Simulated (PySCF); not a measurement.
# doublet BBr2F+ at 3 levels

Aim: a comparison of 3 runs (U-r2SCAN/cc-pVDZ, U-wB97X/cc-pVDZ, UM06-L/cc-pVDZ) of doublet BBr2F+. The job is set up through a Python script.

The calculation is run with PySCF 2.14.0.

3 further runs of the same task are left out: 3 set aside as unsound or not needed.

## 1. Starting point

The species is BBr2F+ (4 atoms), meant as a doublet with charge +1. As SMILES of the parent species, `FB(Br)Br`. The coordinates come from a PBE0-D4/def2-TZVP relaxation. That shape belongs to the parent species and isn't relaxed for this state.

Bond lengths: F1–B2 1.307 Å, B2–Br3 1.901 Å, B2–Br4 1.901 Å. Angles: F1–B2–Br3 119.1°, F1–B2–Br4 119.1°, Br3–B2–Br4 121.7°.

## 2. The energy at U-r2SCAN/cc-pVDZ (run 1)

The input, input.xyz:

```xyz
4
BBr2F
F      1.316550     0.465960     0.364370
B      0.123960     0.043770     0.034160
Br    -0.483040    -1.629420     0.701450
Br    -0.957470     1.119690    -1.099980
```

The input, calc.py:

```python
from pyscf import gto, dft

system = gto.M(
    atom='input.xyz',
    max_memory=1860,
    charge=1,
    verbose=4,
    basis='cc-pvdz',
    spin=1,
)

ks = dft.UKS(system, xc='r2scan')
ks.conv_tol = 1e-10
ks.grids.level = 5
ks.kernel()
if not ks.converged:
    ks = ks.newton().run(ks.mo_coeff, ks.mo_occ)

e_tot = ks.e_tot
print('E = %.10f Eh' % e_tot)
```

Launch:

```sh
OMP_NUM_THREADS=1 python calc.py
```

What it wrote:

```text
PySCF version 2.14.0

[INPUT] num. atoms = 4
[INPUT] num. electrons = 83
[INPUT] charge = 1
[INPUT] spin (= nelec alpha-beta = 2S) = 1
[INPUT] symmetry False subgroup None
[INPUT] Mole.unit = angstrom
[INPUT] Symbol           X                Y                Z      unit          X                Y                Z       unit  Magmom
[INPUT]  1 F      1.316550000000   0.465960000000   0.364370000000 AA    2.487918929296   0.880536785002   0.688559508008 Bohr   0.0
[INPUT]  2 B      0.123960000000   0.043770000000   0.034160000000 AA    0.234250450401   0.082713312472   0.064553044415 Bohr   0.0
[INPUT]  3 Br    -0.483040000000  -1.629420000000   0.701450000000 AA   -0.912813307210  -3.079157541889   1.325548390076 Bohr   0.0
[INPUT]  4 Br    -0.957470000000   1.119690000000  -1.099980000000 AA   -1.809356072487   2.115907444414  -2.078660942499 Bohr   0.0

nuclear repulsion = 430.663016623796
number of shells = 22
number of NR pGTOs = 206
number of NR cGTOs = 82
basis = cc-pvdz
ecp = {}

[... 90 lines left out ...]
converged SCF energy = -5272.60437660116  <S^2> = 0.75273876  2S+1 = 2.0027369
E = -5272.6043766012 Eh
```

It took 62 s on 1 thread of Arm Neoverse V1, shared host; peak memory 0.47 GiB.

## 3. A single-point energy at U-wB97X/cc-pVDZ (run 2)

The input, mol.xyz:

```xyz
4

F      1.316550     0.465960     0.364370
B      0.123960     0.043770     0.034160
Br    -0.483040    -1.629420     0.701450
Br    -0.957470     1.119690    -1.099980
```

The input, input.py:

```python
from pyscf import gto, dft

mol = gto.Mole()
mol.atom = 'mol.xyz'
mol.spin = 1
mol.basis = 'cc-pvdz'
mol.charge = 1
mol.max_memory = 1860
mol.verbose = 4
mol.build()

calc0 = dft.UKS(mol, xc='wb97x')
calc0.conv_tol = 1e-10
calc0.grids.level = 5
calc0.kernel()
if not calc0.converged:
    calc0 = calc0.newton().run(calc0.mo_coeff, calc0.mo_occ)

e_final = calc0.e_tot
print('Final energy', e_final)
```

Launch:

```sh
OMP_NUM_THREADS=1 python input.py
```

What it wrote:

```text
PySCF version 2.14.0

[INPUT] num. atoms = 4
[INPUT] num. electrons = 83
[INPUT] charge = 1
[INPUT] spin (= nelec alpha-beta = 2S) = 1
[INPUT] symmetry False subgroup None
[INPUT] Mole.unit = angstrom
[INPUT] Symbol           X                Y                Z      unit          X                Y                Z       unit  Magmom
[INPUT]  1 F      1.316550000000   0.465960000000   0.364370000000 AA    2.487918929296   0.880536785002   0.688559508008 Bohr   0.0
[INPUT]  2 B      0.123960000000   0.043770000000   0.034160000000 AA    0.234250450401   0.082713312472   0.064553044415 Bohr   0.0
[INPUT]  3 Br    -0.483040000000  -1.629420000000   0.701450000000 AA   -0.912813307210  -3.079157541889   1.325548390076 Bohr   0.0
[INPUT]  4 Br    -0.957470000000   1.119690000000  -1.099980000000 AA   -1.809356072487   2.115907444414  -2.078660942499 Bohr   0.0

nuclear repulsion = 430.663016623796
number of shells = 22
number of NR pGTOs = 206
number of NR cGTOs = 82
basis = cc-pvdz
ecp = {}

[... 90 lines left out ...]
converged SCF energy = -5272.70181328166  <S^2> = 0.75906508  2S+1 = 2.0090446
Final energy -5272.701813281657
```

It took 56 s on 1 thread of Arm Neoverse V1, shared host; peak memory 0.45 GiB.

## 4. A single-point energy at UM06-L/cc-pVDZ (run 3)

The input, start.xyz:

```xyz
4

F      1.316550     0.465960     0.364370
B      0.123960     0.043770     0.034160
Br    -0.483040    -1.629420     0.701450
Br    -0.957470     1.119690    -1.099980
```

The input, run.py:

```python
from pyscf import gto, dft

mol = gto.M(
    atom='start.xyz',
    charge=1,
    verbose=3,
    spin=1,
    max_memory=1860,
    basis='cc-pvdz',
)

calc0 = dft.UKS(mol, xc='m06-l')
calc0.conv_tol = 1e-10
calc0.grids.level = 5
calc0.kernel()
if not calc0.converged:
    calc0 = calc0.newton().run(calc0.mo_coeff, calc0.mo_occ)

etot = calc0.e_tot
print('Final energy', etot)
```

Launch:

```sh
OMP_NUM_THREADS=1 python run.py
```

What it wrote:

```text
converged SCF energy = -5272.48211717758  <S^2> = 0.75389856  2S+1 = 2.0038948
Final energy -5272.482117177582
```

It took 66 s on 1 thread of Arm Neoverse V1, shared host; peak memory 0.47 GiB.

## 5. The series

| run | level | energy (Eh) | HOMO energy (eV) | LUMO energy (eV) | ⟨S²⟩ | wall time |
| --- | --- | --- | --- | --- | --- | --- |
| 1 | U-r2SCAN/cc-pVDZ | -5272.604377 | -14.49 | -13.85 | 0.753 | 62 s |
| 2 | U-wB97X/cc-pVDZ | -5272.701813 | -16.97 | -11.41 | 0.759 | 56 s |
| 3 | UM06-L/cc-pVDZ | -5272.482117 | -14.37 | -13.62 | 0.754 | 66 s |

## 6. Results

```
                                 quantity           value
                      run 3: total energy  -5272.48212 Eh
run 3: HOMO energy (highest over α and β)       -14.37 eV
 run 3: LUMO energy (lowest over α and β)       -13.62 eV
                              run 3: ⟨S²⟩           0.754
```

In words: Totals of different functionals can't be ranked against each other. All runs together took 3.1 min, the longest 66 s.
